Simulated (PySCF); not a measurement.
# C5H12Se: a tour of settings, part 2 of 3

PySCF 2.14.0. Atoms count from 0. The steps go on from the part before.

## 4. J couplings: PBE0/pcseg-1

What the job is given:

```
{"job": {"kind": "j", "xc": "PBE0", "basis": "pcseg-1", "scf": {"guess": "atom"}}, "charge": 0, "multiplicity": 1}
C      1.973991     0.285562     0.609573
C      0.955728    -0.395562    -0.294851
C     -0.487262     0.083407    -0.128769
C     -1.407042    -0.705799    -1.051399
C     -0.976093     0.005380     1.309343
Se    -0.616182     2.040300    -0.658391
H      2.979387    -0.020353     0.329879
H      1.907124     1.367653     0.510096
H      1.814662     0.021084     1.651465
H      1.249728    -0.247002    -1.338544
H      0.969148    -1.472926    -0.104257
H     -1.421115    -1.752835    -0.750774
H     -1.063860    -0.650527    -2.083746
H     -2.424234    -0.322126    -1.004304
H     -2.025530     0.292985     1.365947
H     -0.405438     0.669696     1.956055
H     -0.877609    -1.013116     1.682083
H     -0.154160     1.820497    -2.011063
```

Method: PBE0/pcseg-1 indirect spin-spin coupling, non-relativistic, gas phase.

Standard output:

```text
final grid: 133584 points
cycle   1  E = -2598.0568800448  dE =  1.749e+00  |g| = 1.231e+00  |ddm| = 4.292e+00
cycle   2  E = -2597.7421219201  dE =  3.148e-01  |g| = 1.595e+00  |ddm| = 2.872e+00
cycle   3  E = -2598.4513666618  dE = -7.092e-01  |g| = 2.287e-01  |ddm| = 2.021e+00
cycle   4  E = -2598.4637801413  dE = -1.241e-02  |g| = 7.740e-02  |ddm| = 3.239e-01
cycle   5  E = -2598.4652371462  dE = -1.457e-03  |g| = 1.154e-02  |ddm| = 7.107e-02
cycle   6  E = -2598.4652716856  dE = -3.454e-05  |g| = 3.418e-03  |ddm| = 1.949e-02
cycle   7  E = -2598.4652745858  dE = -2.900e-06  |g| = 8.076e-04  |ddm| = 4.459e-03
cycle   8  E = -2598.4652747580  dE = -1.723e-07  |g| = 1.790e-04  |ddm| = 1.129e-03
cycle   9  E = -2598.4652747673  dE = -9.235e-09  |g| = 2.959e-05  |ddm| = 3.289e-04
cycle  10  E = -2598.4652747675  dE = -2.337e-10  |g| = 9.390e-06  |ddm| = 5.149e-05
converged SCF energy = -2598.4652747675

Indirect spin-spin couplings (Hz)
  i      j    bonds     total        FC       PSO       DSO        SD
  0 C    1 C    1     47.327    47.420    -0.320     0.227         -
  0 C    2 C    2     -1.249    -1.189    -0.134     0.074         -
  0 C    3 C    3      3.163     3.191     0.027    -0.055         -
  0 C    4 C    3      1.624     1.621    -0.036     0.039         -
  0 C    6 H    1    134.599   132.920     0.965     0.714         -
  0 C    7 H    1    135.858   134.268     0.745     0.845         -
  0 C    8 H    1    133.732   132.052     0.902     0.778         -
  0 C    9 H    2     -3.478    -3.605     0.168    -0.041         -
  0 C   10 H    2     -3.114    -3.186     0.155    -0.083         -
  0 C   13 H    4      1.891     2.013     0.206    -0.328         -
  0 C   14 H    4      0.567     0.627     0.213    -0.273         -
  0 C   15 H    4      0.455     0.224    -0.131     0.361         -
  0 C   17 H    4     -0.326    -0.280     0.023    -0.068         -
  1 C    2 C    1     47.319    47.916    -0.945     0.348         -
  1 C    3 C    2      1.368     1.509    -0.198     0.057         -
  1 C    4 C    2     -0.469    -0.382    -0.138     0.052         -
  1 C    6 H    2     -1.822    -1.931     0.174    -0.065         -
  1 C    7 H    2     -3.547    -3.760     0.173     0.040         -
  1 C    8 H    2     -3.144    -3.243     0.138    -0.039         -
  1 C    9 H    1    139.354   137.638     0.588     1.128         -
  1 C   10 H    1    134.783   133.071     0.641     1.072         -
  1 C   11 H    3      1.395     1.286    -0.025     0.134         -
  1 C   12 H    3      2.332     2.188    -0.069     0.213         -
  1 C   13 H    3      7.737     7.836     0.247    -0.345         -
  1 C   14 H    3      7.094     7.190     0.253    -0.349         -
  1 C   15 H    3      1.028     0.932    -0.023     0.119         -
  1 C   16 H    3      2.240     2.116    -0.039     0.164         -
  1 C   17 H    3      1.263     1.070    -0.063     0.256         -
  2 C    3 C    1     48.121    48.596    -0.793     0.319         -
  2 C    4 C    1     47.811    48.275    -0.789     0.325         -
  2 C    6 H    3      9.485     9.532     0.199    -0.246         -
  2 C    7 H    3      3.479     3.280    -0.100     0.299         -
  2 C    8 H    3      0.871     0.770    -0.076     0.177         -
  2 C    9 H    2     -4.218    -4.392    -0.134     0.307         -
  2 C   10 H    2     -0.408    -0.797     0.129     0.260         -
  2 C   11 H    2     -1.110    -1.467     0.180     0.177         -
  2 C   12 H    2     -3.459    -3.624    -0.047     0.213         -
  2 C   13 H    2     -3.760    -3.932    -0.043     0.215         -
  2 C   14 H    2     -3.704    -3.878    -0.053     0.227         -
  2 C   15 H    2     -3.832    -4.021    -0.051     0.240         -
  2 C   16 H    2     -0.854    -1.187     0.148     0.184         -
  2 C   17 H    2     -2.099    -2.336     0.203     0.034         -
  3 C    4 C    2     -0.490    -0.349    -0.183     0.043         -
  3 C    7 H    4     -0.373    -0.277     0.162    -0.257         -
  3 C    8 H    4     -0.293    -0.242     0.164    -0.216         -
  3 C    9 H    3      2.047     1.927    -0.062     0.181         -
  3 C   10 H    3      2.121     1.997    -0.058     0.182         -
  3 C   11 H    1    131.268   129.609     0.804     0.854         -
  3 C   12 H    1    137.073   135.427     0.741     0.905         -
  3 C   13 H    1    138.120   136.543     0.675     0.902         -
  3 C   14 H    3      2.688     2.567    -0.056     0.177         -
  3 C   15 H    3      8.674     8.785     0.266    -0.376         -
  3 C   16 H    3      1.690     1.618     0.002     0.070         -
  3 C   17 H    3      1.227     1.062    -0.061     0.226         -
  4 C    6 H    4      0.249     0.308     0.202    -0.261         -
  4 C    8 H    4      0.373     0.184    -0.143     0.332         -
  4 C    9 H    3      5.945     6.049     0.266    -0.370         -
  4 C   10 H    3      1.594     1.475     0.028     0.091         -
  4 C   11 H    3      2.380     2.281    -0.015     0.114         -
  4 C   12 H    3      8.108     8.223     0.268    -0.382         -
  4 C   13 H    3      1.887     1.775    -0.023     0.135         -
  4 C   14 H    1    136.135   134.450     0.768     0.918         -
  4 C   15 H    1    134.771   133.073     0.749     0.949         -
  4 C   16 H    1    134.521   132.849     0.795     0.878         -
  4 C   17 H    3      5.296     5.883     0.147    -0.734         -
  6 H    7 H    2    -13.114   -12.919     1.975    -2.171         -
  6 H    8 H    2    -12.545   -12.181     2.033    -2.396         -
  6 H    9 H    3      3.853     3.584     0.083     0.186         -
  6 H   10 H    3      1.290     1.308     0.373    -0.391         -
  6 H   11 H    5     -0.226    -0.027     0.612    -0.811         -
  6 H   12 H    5     -0.174    -0.013     0.537    -0.698         -
  6 H   13 H    5     -0.169     0.276     0.893    -1.339         -
  6 H   14 H    5     -0.650    -0.190     1.033    -1.493         -
  6 H   15 H    5     -0.206    -0.063     0.683    -0.825         -
  6 H   16 H    5     -0.229    -0.021     0.634    -0.842         -
  7 H    8 H    2    -11.943   -11.833     1.892    -2.002         -
  7 H    9 H    3      1.605     1.305     0.347    -0.047         -
  7 H   10 H    3     10.175    10.825     1.779    -2.429         -
  7 H   11 H    5     -0.307     0.049     0.812    -1.168         -
  7 H   12 H    5     -0.297     0.019     0.484    -0.800         -
  7 H   13 H    5     -0.748    -0.132     0.695    -1.311         -
  7 H   14 H    5     -0.335    -0.031     0.622    -0.926         -
  7 H   15 H    5      0.714    -0.035    -0.813     1.561         -
  8 H    9 H    3     10.622    11.303     1.771    -2.452         -
  8 H   10 H    3      3.546     3.387     0.112     0.046         -
  8 H   12 H    5     -0.338    -0.007     0.799    -1.130         -
  8 H   13 H    5     -0.475    -0.119     0.752    -1.108         -
  8 H   14 H    5     -0.186    -0.055     0.666    -0.798         -
  8 H   15 H    5      0.835    -0.234    -1.638     2.708         -
  8 H   16 H    5      0.445    -0.030    -0.687     1.161         -
  8 H   17 H    5     -0.839    -0.017     0.684    -1.507         -
  9 H   10 H    2    -12.899   -12.962     1.525    -1.462         -
  9 H   11 H    4     -0.157    -0.231     0.357    -0.283         -
  9 H   12 H    4      0.716    -0.254    -1.157     2.128         -
  9 H   13 H    4     -0.414    -0.119     0.945    -1.240         -
  9 H   14 H    4      0.942     1.510     1.202    -1.770         -
  9 H   15 H    4     -0.814    -0.412     1.013    -1.415         -
  9 H   16 H    4     -0.519    -0.176     1.036    -1.378         -
  9 H   17 H    4      1.763    -0.276    -1.130     3.169         -
 10 H   11 H    4      0.422    -0.272    -1.095     1.789         -
 10 H   13 H    4     -0.222     0.087     1.022    -1.331         -
 10 H   14 H    4     -0.670    -0.377     0.972    -1.265         -
 10 H   15 H    4     -0.231    -0.192     0.512    -0.551         -
 10 H   16 H    4      0.222    -0.399    -0.933     1.554         -
 10 H   17 H    4     -0.272    -0.157     0.721    -0.836         -
 11 H   12 H    2    -12.130   -12.010     1.887    -2.007         -
 11 H   13 H    2    -12.338   -12.220     1.900    -2.018         -
 11 H   15 H    4     -0.491    -0.149     1.063    -1.405         -
 11 H   16 H    4      0.170    -0.398    -0.864     1.432         -
 11 H   17 H    4     -0.395    -0.181     0.793    -1.007         -
 12 H   13 H    2    -12.059   -12.108     1.898    -1.849         -
 12 H   14 H    4     -0.237     0.103     1.023    -1.363         -
 12 H   15 H    4      2.453     3.041     1.234    -1.822         -
 12 H   16 H    4     -0.597    -0.255     1.029    -1.371         -
 12 H   17 H    4      1.675    -0.212    -0.988     2.875         -
 13 H   14 H    4      0.642    -0.281    -1.054     1.977         -
 13 H   15 H    4     -0.431    -0.116     0.957    -1.272         -
 13 H   16 H    4     -0.193    -0.213     0.445    -0.424         -
 13 H   17 H    4     -0.175    -0.145     0.113    -0.143         -
 14 H   15 H    2    -11.964   -12.082     1.844    -1.726         -
 14 H   16 H    2    -12.577   -12.466     1.874    -1.986         -
 14 H   17 H    4     -2.012     0.285     0.650    -2.947         -
 15 H   16 H    2    -12.456   -12.378     1.837    -1.915         -
 15 H   17 H    4     -1.932     0.582     0.660    -3.174         -
 16 H   17 H    4      2.393     3.658     0.914    -2.179         -
```

It took 41 s on 1 thread of Arm Neoverse V1, shared host; peak memory 0.83 GiB.

The basis is not made for couplings: without tight functions at the nuclei these values are rough.

A choice of the couplings up to four bonds, sorted by the number of bonds, with means over like pairs; isotopes 13C, 1H:

| pair | bonds | J (Hz) | Fermi contact (Hz) | dihedral (°) |
| --- | --- | --- | --- | --- |
| C1–H9 | 1 | 137.1 | 135.4 | – |
| C3–H11 | 1 | 135.3 | 133.7 | – |
| C0–H6 | 1 | 134.7 | 133.1 | – |
| C2–C3 | 1 | 48.0 | 48.4 | – |
| C0–C1 | 1 | 47.3 | 47.4 | – |
| C1–C2 | 1 | 47.3 | 47.9 | – |
| H9–H10 | 2 | -12.9 | -13.0 | – |
| H6–H7 | 2 | -12.5 | -12.3 | – |
| H11–H12 | 2 | -12.3 | -12.2 | – |
| C0–H9 | 2 | -3.3 | -3.4 | – |
| C1–H6 | 2 | -2.8 | -3.0 | – |
| C2–H11 | 2 | -2.8 | -3.0 | – |
| C2–H9 | 2 | -2.3 | -2.6 | – |
| C2–H17 | 2 | -2.1 | -2.3 | – |
| C0–C2 | 2 | -1.2 | -1.2 | – |
| H6–H9 | 3 | 5.2 | 5.3 | – |
| C2–H6 | 3 | 4.6 | 4.5 | – |
| C3–H14 | 3 | 4.2 | 4.2 | – |
| C1–H11 | 3 | 3.6 | 3.6 | – |
| C3–H17 | 3 | 3.3 | 3.5 | – |
| C3–H9 | 3 | 2.9 | 2.9 | – |
| C0–C3 | 3 | 2.4 | 2.4 | – |
| C1–H17 | 3 | 1.3 | 1.1 | 60 |

Means hide unlike values in this fixed geometry: H6–H9 from 1.3 to 10.6 Hz; C2–H6 from 0.9 to 9.5 Hz; C3–H14 from 1.7 to 8.7 Hz. They hold only if the pairs exchange fast.

The spin-dipole term was not solved, so all couplings lack that part.

The response was solved for the nuclei of C, H alone, so couplings that need other nuclei can be missing.

[end of part 2 of 3]
